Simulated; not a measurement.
# RbCl2: the cost of one run

Program: an electronic-structure code. Level of theory: DFT PBE, scalar-relativistic, plane waves, PAW. These are calculated values, not measurements.

1 further run of the same task is left out (it didn't finish).

## 1. Starting point

It takes space group P222_1 (No. 17, orthorhombic). Conventional cell: a = 4.620 Å, b = 6.497 Å, c = 6.476 Å, α = 90.00°, β = 90.00°, γ = 90.00°. Around Rb (site symmetry 2) lie 4 Cl at 3.16 to 3.53 Å. Cl (site symmetry 1) has 1 Cl at 1.55 Å as nearest neighbours.

Coordinates:

```xyz
6
Lattice="4.6204 0.0000 0.0000 0.0000 6.4969 0.0000 0.0000 0.0000 6.4756" Properties=species:S:1:pos:R:3 pbc="T T T"
Rb    0.0000    1.6242    4.8567
Rb    0.0000    4.8727    1.6189
Cl    3.0803    4.3821    4.7616
Cl    3.0803    2.1148    1.7140
Cl    1.5401    2.1148    1.5238
Cl    1.5401    4.3821    4.9518
```

## 2. Coarse relaxation

Contents of input.yaml:

```yaml
crystal:
  lattice:
    - [4.6204187089, 0.0, 0.0]
    - [0.0, 6.4969126046, 0.0]
    - [0.0, 0.0, 6.4756117666]
  atoms:
    - { symbol: Rb, position: [0.0, 0.25, 0.75] }
    - { symbol: Rb, position: [0.0, 0.75, 0.25] }
    - { symbol: Cl, position: [0.6666666667, 0.6744871025, 0.7353126229] }
    - { symbol: Cl, position: [0.6666666667, 0.3255128975, 0.2646873771] }
    - { symbol: Cl, position: [0.3333333333, 0.3255128975, 0.2353126229] }
    - { symbol: Cl, position: [0.3333333333, 0.6744871025, 0.7646873771] }
basis:
  ecutwfc: 420
kpoints:
  mp_grid: { grid: [4, 4, 4] }
hamiltonian:
  xc: pbe
scf:
  occupations: { method: gaussian, width: 0.1 }
  lower_state_search: "off"
output:
  forces: true
  stress: true
  eigenvalues: true
relax:
  adjacent_minimum: "off"
  f_tol: 0.04
  max_steps: 70
  cell: { stress_tol: 0.4 }
```

The run is started by

```bash
dft run input.yaml --threads 1 --pin off --max-ram 2560MiB --backend cpu --events-out ev --progress --plain --runs-dir out
```

What time and memory should one allow on 1 thread of Arm Neoverse V2, shared host?

About 2.7 min, with a peak of 0.44 GiB.
